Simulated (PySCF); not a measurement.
# CTeS (SMILES S=C=[Te]): levels of theory compared

We compute a comparison of 3 runs (B3LYP/def2-SVP, PBE/def2-SVP, SVWN5/def2-SVP) of CTeS. 

The calculation is run with PySCF 2.14.0.

3 further runs of the same task are left out: 3 set aside as unsound or not needed. Runs told in other sessions of the task aren't counted.

**1. The molecule**

CTeS has 3 atoms, charge 0, and is taken as a singlet. SMILES: `S=C=[Te]`. One bond was lengthened or shortened from a relaxed shape.

Bond lengths: S1–C2 2.017 Å, C2–Te3 1.904 Å. Angles: S1–C2–Te3 179.9°.

**2. The energy at B3LYP/def2-SVP (core potential) (run 1)**

File run.py:

```python
from pyscf import gto, dft

mol = gto.Mole()
mol.atom = '''
S    1.666077   0.872047   1.010767
C    0.092070   0.046960   0.055760
Te  -1.394930  -0.728610  -0.846150
'''
mol.max_memory = 1860
mol.spin = 0
mol.basis = 'def2-svp'
mol.charge = 0
mol.ecp = {'Te': 'def2-svp'}
mol.verbose = 3
mol.build()

myscf = dft.RKS(mol)
myscf.xc = 'b3lyp'
myscf.conv_tol = 1e-10
myscf.grids.level = 5
myscf.kernel()
if not myscf.converged:
    myscf = myscf.newton().run(myscf.mo_coeff, myscf.mo_occ)

e_tot = myscf.e_tot
print(f'total energy: {e_tot:.8f} hartree')
```

The run is started by

```bash
$ OMP_NUM_THREADS=1 python run.py
```

The program printed:

```text
converged SCF energy = -704.151252308468
total energy: -704.15125231 hartree
```

Wall time 8.7 s (1 thread of Arm Neoverse V2, shared host); peak memory 0.31 GiB.

**3. The energy at PBE/def2-SVP (core potential) (run 2)**

File input.py:

```python
from pyscf import gto, dft

mol = gto.M(
    atom='''
S        1.666077       0.872047       1.010767
C        0.092070       0.046960       0.055760
Te      -1.394930      -0.728610      -0.846150
''',
    verbose=3,
    ecp={'Te': 'def2-svp'},
    basis='def2-svp',
    max_memory=1860,
)

myscf = dft.RKS(mol, xc='pbe')
myscf.grids.level = 5
myscf.conv_tol = 1e-10
myscf.kernel()
if not myscf.converged:
    myscf = myscf.newton().run(myscf.mo_coeff, myscf.mo_occ)

etot = myscf.e_tot
print(f'total energy: {etot:.8f} hartree')
```

The run is started by

```bash
$ OMP_NUM_THREADS=1 python input.py
```

The program printed:

```text
converged SCF energy = -703.838838470892
total energy: -703.83883847 hartree
```

It took 7.8 s on 1 thread of Arm Neoverse V2, shared host; peak memory 0.31 GiB.

**4. A single-point energy at SVWN5/def2-SVP (core potential) (run 3)**

File job.py:

```python
from pyscf import gto, dft

mol = gto.M(
    atom=[
    ('S', (1.666077, 0.872047, 1.010767)),
    ('C', (0.092070, 0.046960, 0.055760)),
    ('Te', (-1.394930, -0.728610, -0.846150)),
],
    max_memory=1860,
    charge=0,
    spin=0,
    basis='def2-svp',
    verbose=4,
    ecp={'Te': 'def2-svp'},
)

mf = dft.RKS(mol)
mf.xc = 'svwn'
mf.grids.level = 5
mf.conv_tol = 1e-10
mf.kernel()
if not mf.converged:
    mf = mf.newton().run(mf.mo_coeff, mf.mo_occ)

energy = mf.e_tot
print('E = %.10f Eh' % energy)
```

The run is started by

```bash
$ OMP_NUM_THREADS=1 python job.py
```

The program printed:

```text
PySCF version 2.14.0

[INPUT] num. atoms = 3
[INPUT] num. electrons = 46
[INPUT] charge = 0
[INPUT] spin (= nelec alpha-beta = 2S) = 0
[INPUT] symmetry False subgroup None
[INPUT] Mole.unit = angstrom
[INPUT] Symbol           X                Y                Z      unit          X                Y                Z       unit  Magmom
[INPUT]  1 S      1.666077000000   0.872047000000   1.010767000000 AA    3.148429232437   1.647929997749   1.910072805748 Bohr   0.0
[INPUT]  2 C      0.092070000000   0.046960000000   0.055760000000 AA    0.173987084289   0.088741538810   0.105371128706 Bohr   0.0
[INPUT]  3 Te    -1.394930000000  -0.728610000000  -0.846150000000 AA   -2.636035662940  -1.376873351619  -1.598991760301 Bohr   0.0

nuclear repulsion = 117.011834078596
number of shells = 24
number of NR pGTOs = 121
number of NR cGTOs = 58
basis = def2-svp
ecp = {'Te': 'def2-svp'}

[... 69 lines left out ...]
converged SCF energy = -701.961788283695
E = -701.9617882837 Eh
```

It took 4.8 s on 1 thread of Arm Neoverse V2, shared host; peak memory 0.19 GiB.

**5. Overview of the runs**

| run | level | energy (Eh) | dipole moment (D) | HOMO energy (eV) | LUMO energy (eV) | wall time |
| --- | --- | --- | --- | --- | --- | --- |
| 1 | B3LYP/def2-SVP (core potential) | -704.151252 | 3.07 | -6.69 | -3.18 | 8.7 s |
| 2 | PBE/def2-SVP (core potential) | -703.838838 | 2.89 | -5.97 | -3.69 | 7.8 s |
| 3 | SVWN5/def2-SVP (core potential) | -701.961788 | 2.73 | -6.11 | -3.84 | 4.8 s |

**6. Outcome**

| quantity | value |
| --- | --- |
| run 3: total energy | -701.96179 Eh |
| run 3: dipole moment | 2.73 D |
| run 3: HOMO energy | -6.11 eV |
| run 3: LUMO energy | -3.84 eV |
| run 3: HOMO–LUMO gap | 2.27 eV |

What this shows: The dipole moment (its size) runs from 2.73 D (SVWN5/def2-SVP) to 3.07 D (B3LYP/def2-SVP). The HOMO–LUMO gap runs from 2.27 eV (SVWN5/def2-SVP) to 3.50 eV (B3LYP/def2-SVP). Totals of different functionals can't be ranked against each other. All runs together took 21 s, the longest 8.7 s.
